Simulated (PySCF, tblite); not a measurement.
# C3H8BNO2: geometry, infrared bands and NMR shifts

Wanted: the infrared bands and NMR shifts of C3H8BNO2 (`COB(C)NC=O`), by calculation.

The runs use tblite 0.8.0 and PySCF 2.14.0, with density-fitted response routines of our own; the level of theory stands in each step. All values are computed, except where a source is named. Atoms count from 0, in the outputs and in this text.

## (1) Starting geometry

15 atoms, charge 0, multiplicity 1; geometry from: force field or distance geometry start.

Bonds of the start (Å): C0–O1 1.41, O1–B2 1.44, B2–C3 1.59, B2–N4 1.54, N4–C5 1.41, C5–O6 1.26, C0–H7 1.12, C0–H8 1.11, C0–H9 1.10, C3–H10 1.10, C3–H11 1.10, C3–H12 1.14, N4–H13 1.07, C5–H14 1.07.

## (2) Optimising the geometry with GFN2-xTB

Job settings and geometry (Å):

```
{"job": {"kind": "relax", "xc": "GFN2-xTB", "basis": "xTB"}, "charge": 0, "multiplicity": 1}
C      1.813600    -0.722900     0.210600
O      1.365000     0.111900    -0.830800
B      0.017400     0.562800    -0.573100
C     -0.235000     1.860500     0.302600
N     -1.132800    -0.390800    -0.938000
C     -1.667500    -1.336700    -0.036000
O     -1.253500    -1.476200     1.143700
H      2.897400    -0.468000     0.352000
H      1.322100    -0.505100     1.177200
H      1.747000    -1.777600    -0.102100
H     -1.165100     2.324400    -0.055500
H      0.631600     2.536000     0.233200
H     -0.334300     1.591900     1.407000
H     -1.540000    -0.344200    -1.927000
H     -2.470300    -1.958300    -0.385700
```

Launch:

```
> OMP_NUM_THREADS=1 python probes_run.py task.json out
```

One launch serves the whole session: the jobs run in the order shown.

What it wrote:

```text
step      E/eV     max force
  0    -620.14840    3.615
  1    -620.43588    3.870
  2    -620.58375    0.927
  3    -620.64976    0.624
  4    -620.69795    0.412
  5    -620.70760    0.280
  6    -620.73080    0.292
  7    -620.73802    0.253
  8    -620.74808    0.246
  9    -620.75747    0.344
 10    -620.76902    0.302
 11    -620.77938    0.322
 12    -620.79012    0.272
 13    -620.80381    0.352
 14    -620.82556    0.483
 15    -620.85265    0.508
 16    -620.87796    0.390
 17    -620.89951    0.311
 18    -620.91969    0.428
 19    -620.95268    0.555
 20    -621.00416    0.727
 21    -621.06040    1.049
 22    -621.12881    0.924
 23    -621.19426    0.871
 24    -621.24816    0.486
 25    -621.27843    0.543
 26    -621.32501    0.660
 27    -621.35643    0.543
 28    -621.37963    0.349
 29    -621.39976    0.378
 30    -621.42845    0.461
 31    -621.45938    0.453
 32    -621.48628    0.347
 33    -621.49972    0.282
 34    -621.51905    0.276
 35    -621.52824    0.303
 36    -621.53425    0.218
 37    -621.53796    0.172
 38    -621.54245    0.190
 39    -621.54736    0.254
 40    -621.55190    0.233
 41    -621.55556    0.146
 42    -621.55884    0.155
 43    -621.56197    0.192
 44    -621.56554    0.215
 45    -621.56927    0.202
 46    -621.57370    0.184
 47    -621.57965    0.240
 48    -621.58656    0.327
 49    -621.59187    0.230
 50    -621.59559    0.160
 51    -621.59866    0.165
 52    -621.60260    0.234
 53    -621.60948    0.424
 54    -621.62060    0.488
 55    -621.63382    0.419
 56    -621.64870    0.273
 57    -621.65878    0.246
 58    -621.66380    0.479
 59    -621.66925    0.201
 60    -621.67171    0.122
 61    -621.67385    0.111
 62    -621.67508    0.102
 63    -621.67633    0.070
 64    -621.67783    0.100
 65    -621.68006    0.125
 66    -621.68245    0.151
 67    -621.68491    0.148
 68    -621.68745    0.114
 69    -621.69005    0.104
 70    -621.69210    0.188
 71    -621.69393    0.120
 72    -621.69588    0.117
 73    -621.69915    0.118
 74    -621.70322    0.147
 75    -621.70741    0.130
 76    -621.71016    0.147
 77    -621.71221    0.201
 78    -621.71395    0.197
 79    -621.71614    0.104
 80    -621.71810    0.100
 81    -621.71890    0.073
 82    -621.71981    0.067
 83    -621.72047    0.083
 84    -621.72122    0.074
 85    -621.72228    0.091
 86    -621.72390    0.094
 87    -621.72584    0.116
 88    -621.72776    0.115
 89    -621.72813    0.257
 90    -621.72981    0.176
 91    -621.73042    0.097
 92    -621.73113    0.053
 93    -621.73146    0.052
 94    -621.73175    0.037
 95    -621.73193    0.036
 96    -621.73203    0.024
 97    -621.73215    0.025
 98    -621.73230    0.033
 99    -621.73247    0.035
100    -621.73265    0.038
101    -621.73289    0.040
102    -621.73319    0.049
103    -621.73355    0.048
104    -621.73382    0.034
105    -621.73396    0.055
106    -621.73410    0.032
107    -621.73424    0.036
108    -621.73454    0.030
109    -621.73470    0.034
110    -621.73493    0.030
111    -621.73509    0.032
112    -621.73529    0.028
113    -621.73554    0.035
114    -621.73571    0.084
115    -621.73609    0.058
116    -621.73638    0.044
117    -621.73694    0.082
118    -621.73742    0.080
119    -621.73811    0.062
120    -621.73684    0.385
121    -621.74014    0.104
122    -621.74099    0.074
123    -621.74170    0.175
124    -621.74253    0.085
125    -621.74311    0.067
126    -621.74461    0.062
127    -621.74523    0.063
128    -621.74626    0.060
129    -621.74683    0.046
130    -621.74716    0.046
131    -621.74732    0.031
132    -621.74743    0.036
133    -621.74747    0.019
134    -621.74756    0.018
135    -621.74760    0.020
136    -621.74762    0.015
137    -621.74763    0.011
138    -621.74765    0.012
139    -621.74767    0.014
140    -621.74768    0.013
141    -621.74769    0.014
142    -621.74770    0.013
143    -621.74771    0.013
144    -621.74773    0.012
145    -621.74777    0.013
146    -621.74785    0.019
147    -621.74795    0.028
148    -621.74803    0.026
149    -621.74807    0.009
```

Step by step: (not every step is listed)

```csv
step,energy from step 0 (eV),largest force (eV/Å)
0,0.0000,3.6150
1,-0.2875,3.8699
2,-0.4353,0.9270
3,-0.5014,0.6245
4,-0.5495,0.4115
5,-0.5592,0.2802
6,-0.5824,0.2919
7,-0.5896,0.2531
8,-0.5997,0.2460
21,-0.9120,1.0495
34,-1.3706,0.2760
47,-1.4312,0.2396
60,-1.5233,0.1219
73,-1.5507,0.1181
86,-1.5755,0.0942
99,-1.5841,0.0354
112,-1.5869,0.0279
125,-1.5947,0.0670
138,-1.5992,0.0116
144,-1.5993,0.0118
145,-1.5994,0.0133
146,-1.5994,0.0188
147,-1.5995,0.0282
148,-1.5996,0.0261
149,-1.5997,0.0095
```

Distances of close pairs at the start and the end, largest changes first:

```csv
bond,before (Å),after (Å),change (Å)
O1–B2,1.444,1.318,-0.126
B2–N4,1.538,1.476,-0.062
N4–H13,1.071,1.010,-0.061
N4–C5,1.412,1.355,-0.057
C3–H12,1.141,1.088,-0.053
C5–O6,1.258,1.205,-0.053
C5–H14,1.074,1.109,+0.035
C0–H7,1.122,1.091,-0.031
```

The final coordinates are the input of the step that follows.

## (3) Infrared spectrum with GFN2-xTB

Job settings and geometry (Å):

```
{"job": {"kind": "ir", "xc": "GFN2-xTB", "basis": "xTB"}, "charge": 0, "multiplicity": 1}
C      1.911080    -0.964187     0.157196
O      1.245276     0.281115     0.155274
B     -0.019423     0.606723    -0.020661
C     -0.365665     2.162929    -0.085528
N     -1.179795    -0.281344    -0.227871
C     -1.422268    -1.579453     0.074965
O     -0.686216    -2.343351     0.646652
H      2.790768    -0.861581     0.794589
H      1.271661    -1.767305     0.523601
H      2.231767    -1.194362    -0.861863
H     -0.701460     2.447246    -1.080895
H      0.498520     2.774092     0.152855
H     -1.161887     2.428628     0.605983
H     -1.984138     0.199002    -0.605070
H     -2.432632    -1.900162    -0.251139
```

What it wrote:

```text
mode    cm-1     km/mol
  1      35.9     14.93
  2      87.1      0.17
  3     119.1      1.42
  4     189.6      4.28
  5     197.1      4.42
  6     232.9      5.79
  7     260.7     11.52
  8     284.1      4.15
  9     459.7     24.42
 10     477.1     28.35
 11     649.0     30.62
 12     666.9     46.87
 13     766.6      4.52
 14     848.2      7.59
 15     880.0    102.06
 16     937.3      8.94
 17    1037.0     25.28
 18    1066.6    151.18
 19    1128.3      3.18
 20    1150.9     12.63
 21    1207.4    102.00
 22    1335.1    436.52
 23    1384.8    148.35
 24    1393.4     79.69
 25    1414.0     35.48
 26    1433.0    198.32
 27    1459.2     21.70
 28    1465.7      8.72
 29    1495.5      4.35
 30    1499.2      3.92
 31    1768.9    537.68
 32    2740.9    183.81
 33    2962.2     32.56
 34    2987.8     31.02
 35    3001.9     11.31
 36    3021.7     35.80
 37    3034.9     25.91
 38    3071.2     20.26
 39    3442.2      1.88
```

The strongest bands and the atoms that carry them (share of the mass-weighted mode):

```
cm⁻¹  km/mol                                  atoms
 880   102.1   H12 28 %, H10 27 %, B2 19 %, C3 17 %
1067   151.2                       B2 64 %, C3 12 %
1207   102.0             H13 43 %, N4 24 %, C5 17 %
1335   436.5              B2 27 %, O1 16 %, N4 12 %
1385   148.3  H10 18 %, H12 18 %, H11 17 %, C3 14 %
1433   198.3     B2 24 %, O1 18 %, H8 15 %, H9 13 %
1769   537.7                       C5 62 %, O6 34 %
2741   183.8                               H14 94 %
```

## (4) NMR shieldings: PBE0/pcSseg-1

The job, as its differences from that of step 3:

```diff
@@ -1,2 +1,2 @@
-{"job": {"kind": "ir", "xc": "GFN2-xTB", "basis": "xTB"}, "charge": 0, "multiplicity": 1}
+{"job": {"kind": "nmr", "xc": "PBE0", "basis": "pcSseg-1"}, "charge": 0, "multiplicity": 1}
 C      1.911080    -0.964187     0.157196
```

Level: GIAO PBE0/pcSseg-1 NMR shielding, non-relativistic, gas phase.

What it wrote:

```text
coarse grid: 12544 points
cycle   1  E = -348.5962036715  dE =  1.017e+00  |g| = 9.754e-01  |ddm| = 3.251e+00
cycle   2  E = -348.0564896912  dE =  5.397e-01  |g| = 1.924e+00  |ddm| = 2.228e+00
cycle   3  E = -348.7671326055  dE = -7.106e-01  |g| = 2.715e-01  |ddm| = 1.718e+00
cycle   4  E = -348.7812621297  dE = -1.413e-02  |g| = 9.528e-02  |ddm| = 2.443e-01
cycle   5  E = -348.7828259327  dE = -1.564e-03  |g| = 2.662e-02  |ddm| = 6.530e-02
cycle   6  E = -348.7829614895  dE = -1.356e-04  |g| = 7.264e-03  |ddm| = 1.953e-02
cycle   7  E = -348.7829706459  dE = -9.156e-06  |g| = 2.340e-03  |ddm| = 5.310e-03
final grid: 121216 points
cycle   8  E = -348.8409516782  dE = -1.373e-05  |g| = 1.653e-02  |ddm| = 2.444e-02
cycle   9  E = -348.8408282366  dE =  1.234e-04  |g| = 3.056e-02  |ddm| = 2.719e-02
cycle  10  E = -348.8410016548  dE = -1.734e-04  |g| = 3.048e-03  |ddm| = 1.926e-02
cycle  11  E = -348.8410034438  dE = -1.789e-06  |g| = 4.657e-04  |ddm| = 2.083e-03
cycle  12  E = -348.8410034807  dE = -3.692e-08  |g| = 1.678e-04  |ddm| = 4.166e-04
cycle  13  E = -348.8410034861  dE = -5.420e-09  |g| = 3.092e-05  |ddm| = 1.251e-04
cycle  14  E = -348.8410034863  dE = -1.971e-10  |g| = 1.100e-05  |ddm| = 2.795e-05
converged SCF energy = -348.8410034863

GIAO shielding tensors (ppm)
atom      isotropic    diamagn.    paramagn.     s11        s22        s33       span
  0 C      127.286     245.835    -118.549     95.809    102.848    183.202     87.393
  1 O      205.003     394.161    -189.158     68.857    182.211    363.943    295.086
  2 B       70.638     194.820    -124.182     46.926     71.746     93.244     46.318
  3 C      183.149     254.551     -71.402    172.261    178.257    198.930     26.669
  4 N      101.371     329.089    -227.718    -40.935    142.900    202.147    243.083
  5 C       22.670     243.575    -220.906    -76.315     48.741     95.583    171.897
  6 O     -132.005     401.335    -533.340   -465.778   -232.269    302.032    767.810
  7 H       27.634      28.623      -0.989     23.570     25.768     33.563      9.993
  8 H       25.486      30.243      -4.757     19.906     26.644     29.909     10.003
  9 H       27.767      29.594      -1.827     24.156     25.504     33.640      9.485
 10 H       31.602      31.396       0.206     27.985     29.441     37.380      9.396
 11 H       31.411      31.354       0.057     26.816     29.753     37.665     10.849
 12 H       31.537      31.520       0.018     27.688     29.824     37.099      9.411
 13 H       26.466      34.527      -8.061     22.657     27.465     29.275      6.618
 14 H       23.491      25.783      -2.292     19.382     23.780     27.311      7.930
```

It took 44 s on 1 thread of Arm Neoverse N1, shared host; peak memory 0.73 GiB.

Shifts follow as δ = σ(reference) − σ, with reference shieldings (ppm) from runs at the same level and on the same kind of geometry: ¹H TMS 31.72, ¹³C TMS 186.9, ¹⁵N NH3 267.7, ¹⁷O H2O 336.1, ¹¹B BF3·OEt2 100.1. The references are single molecules in the gas phase, so shifts against H2O, NH3, PH3, H3PO4 or CFCl3 are not on the usual liquid scales and can be off by tens of ppm. Atoms listed in one row are averaged.

```
        atoms                              environment  σ (ppm)  δ (ppm)  δ scaled to CDCl3
           C5                    amide carbonyl carbon     22.7    164.3              158.4
           C0                methyl carbon bonded to O    127.3     59.6               56.3
           C3                methyl carbon bonded to B    183.1      3.8                1.8
          H14     hydrogen on an amide carbonyl carbon    23.49     8.23               7.86
          H13       hydrogen on an amide-type nitrogen    26.47     5.25                  –
   H7, H8, H9  hydrogen on a methyl carbon bonded to O    26.96     4.75               4.59
H10, H11, H12  hydrogen on a methyl carbon bonded to B    31.52     0.20               0.29
           O6               amide-type carbonyl oxygen   -132.0    468.1                  –
           O1                    oxygen bonded to C, B    205.0    131.1                  –
           B2                  boron bonded to C, N, O     70.6     29.4                  –
           N4                      amide-type nitrogen    101.4    166.4                  –
```

The scaled column applies a straight-line fit of computed shieldings to shifts measured in CDCl3 (root-mean-square error 0.16 ppm for H, 1.9 ppm for C).

The run also stored atomic charges by several schemes (e):

```csv
atoms,Mulliken,IAO,Hirshfeld,ESP fit
C0,-0.03,-0.22,-0.04,-0.11
O1,-0.48,-0.36,-0.16,-0.44
B2,0.58,0.43,0.25,0.93
C3,-0.55,-0.60,-0.21,-0.90
N4,-0.52,-0.43,-0.16,-0.77
C5,0.40,0.32,0.15,0.59
O6,-0.43,-0.46,-0.25,-0.53
```

Mayer bond orders: C0–O1 0.85, O1–B2 1.31, B2–C3 1.00, B2–N4 0.95, N4–C5 1.17, C5–O6 1.90.

The fields below are evaluated on a grid from the run's orbitals.

Frontier orbitals at PBE0/pcSseg-1, with the share of their density that lies nearest to each atom:

```
orbital  energy (eV)                    lies on
   HOMO        -7.69          O6 67 %; H14 13 %
   LUMO        -0.24  C5 31 %; B2 21 %; O6 20 %
```

ELF in a plane through or near 9 of the atoms.

Ten even steps from ' ' (0.00) to '@' (1.00):
```
                                                        
                                                        
                                                        
                                                        
            ..==++==                                    
          ..##@@@@@@::    ----..    **@@@@**            
          ..**@@@@@@==..++%%%%--  ..@@@@@@@@==          
            ::++++::--##****%%--  ::@@@@@@%%--          
            ==%%%%--==##**==%%--++##==--====::          
          ==@@@@@@@@--..==**::%%--@@++  ==**--..        
              ....      ..**%%##------==++==..          
            ::++****--..--**==**++::      ..            
          ..++########==++%%++##%%%%**                  
          ..++######++--::++--==%%@@%%..                
            --==--..++%%@@@@==  ..::..                  
                    ##@@@@@@@@..                        
                    **@@@@@@##..                        
                      ..::..                            
                                                        
                                                        
```
The map spans 10.4 Å across and 11.3 Å up, centred on the molecule. Atoms in the plane (x, y in Å): C0 (-1.7, 1.3), O1 (-0.3, 1.2), B2 (0.6, 0.3), C3 (2.1, 0.6), N4 (0.3, -1.2), C5 (-0.8, -2.0), H8 (-2.2, 0.4), H11 (2.2, 1.7), H14 (-0.6, -3.0).

On the surface of density 0.002 e/bohr³ the electrostatic potential runs from -1.66 V near O6 to 2.04 V near H13.

## (5) Summary of results

| quantity | value |
| --- | --- |
| strongest single infrared mode (GFN2-xTB) | 1769 cm⁻¹, 538 km/mol |
| zero-point energy (GFN2-xTB) | 73.8 kcal/mol |
| ¹³C shifts against TMS (PBE0/pcSseg-1) | 164.3, 59.6, 3.8 ppm |
| ¹H shifts against TMS (PBE0/pcSseg-1, means over atoms taken as alike) | 8.23, 5.25, 4.75, 0.20 ppm |
| ¹⁷O shifts against H2O (PBE0/pcSseg-1) | 468.1, 131.1 ppm |
| ¹¹B shifts against BF3·OEt2 (PBE0/pcSseg-1) | 29.4 ppm |
| ¹⁵N shifts against NH3 (PBE0/pcSseg-1) | 166.4 ppm |
| surface potential, least and greatest | -1.66 V and 2.04 V |

Relaxing lowered the energy by 1.600 eV in 149 steps; the close pair that moved most is O1–B2, from 1.444 to 1.318 Å. No mode is imaginary among the 39: a minimum at this level. The strongest single mode, at 1769 cm⁻¹, moves mainly C5 and O6. GFN2-xTB is a fitted tight-binding method: band positions and strengths are rough. Its intensities can rank the bands wrongly. At PBE0/pcSseg-1: The widest tensor belongs to O6: span 768 ppm, with a paramagnetic part of -533 ppm.
